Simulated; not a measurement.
# AcC: finding the volume of zero pressure

The task here is to estimate one member of a computed series from the others.

Method: DFT PBE, scalar-relativistic, plane waves, PAW.

### The structure to begin with

Symmetry: F-43m, No. 216, cubic system. The conventional cell has a = 6.411 Å, b = 6.411 Å, c = 6.411 Å, α = 90.00°, β = 90.00°, γ = 90.00°. Ac (site symmetry -43m) is surrounded by 4 C at 2.78 Å. C (site symmetry -43m) is surrounded by 4 Ac at 2.78 Å.

Structure file:

```xyz
2
Lattice="0.0000 3.2056 3.2056 3.2056 0.0000 3.2056 3.2056 3.2056 0.0000" Properties=species:S:1:pos:R:3 pbc="T T T"
Ac    0.0000    0.0000    0.0000
C     1.6028    1.6028    1.6028
```

The first run:

The input, input.yaml:

```yaml
crystal:
  lattice:
    - [0.0, 3.2055507826, 3.2055507826]
    - [3.2055507826, 0.0, 3.2055507826]
    - [3.2055507826, 3.2055507826, 0.0]
  atoms:
    - { symbol: Ac, position: [0.0, 0.0, 0.0] }
    - { symbol: C, position: [0.25, 0.25, 0.25] }
basis:
  ecutwfc: 600
  ecutrho_ratio: 5
kpoints:
  mp_grid: { grid: [6, 6, 6] }
hamiltonian:
  xc: pbe
scf:
  occupations: { method: gaussian, width: 0.1 }
output:
  forces: true
  stress: true
  eigenvalues: true
```

Launch:

```sh
$ dft run input.yaml --threads 2 --pin off --max-ram 5632MiB --backend cpu --events-out ev --progress --plain --runs-dir out
```

Among the steps run: Coarse mesh, 32.94 Å³/atom; Coarse mesh, 31.29 Å³/atom; Coarse mesh, 29.73 Å³/atom; Coarse mesh, 28.24 Å³/atom; Coarse mesh, 27.35 Å³/atom; Fine mesh, 27.35 Å³/atom; Fine mesh, 27.24 Å³/atom.

One table of the session follows, with a row left open; its other results are not shown here.

It belongs to the step «Pressure against volume». 

| mesh | volume (Å³/atom) | pressure (GPa) |
| --- | --- | --- |
| 6×6×6 | 32.939 | -7.82 |
| 6×6×6 | 31.292 | -6.26 |
| 6×6×6 | 29.727 | -4.28 |
| 6×6×6 | 28.241 | ? |
| 6×6×6 | 27.351 | -0.05 |
| 12×12×12 | 27.351 | -0.17 |
| 12×12×12 | 27.242 | 0.07 |

Q: Estimate the row for 6×6×6, 28.241 from the others.

The run gave: pressure (GPa): -1.84. In the column «pressure (GPa)» it lies between 6×6×6, 29.727 (-4.28) and 12×12×12, 27.351 (-0.17).

Time and hardware: 7 timed runs behind this (PBE single point; inputs of 2 atoms) needed 1.6 to 7.8 s of wall time each (median 1.7 s), on 2 threads of Arm Neoverse V2. The hosts were shared with other jobs. The program was a development build.
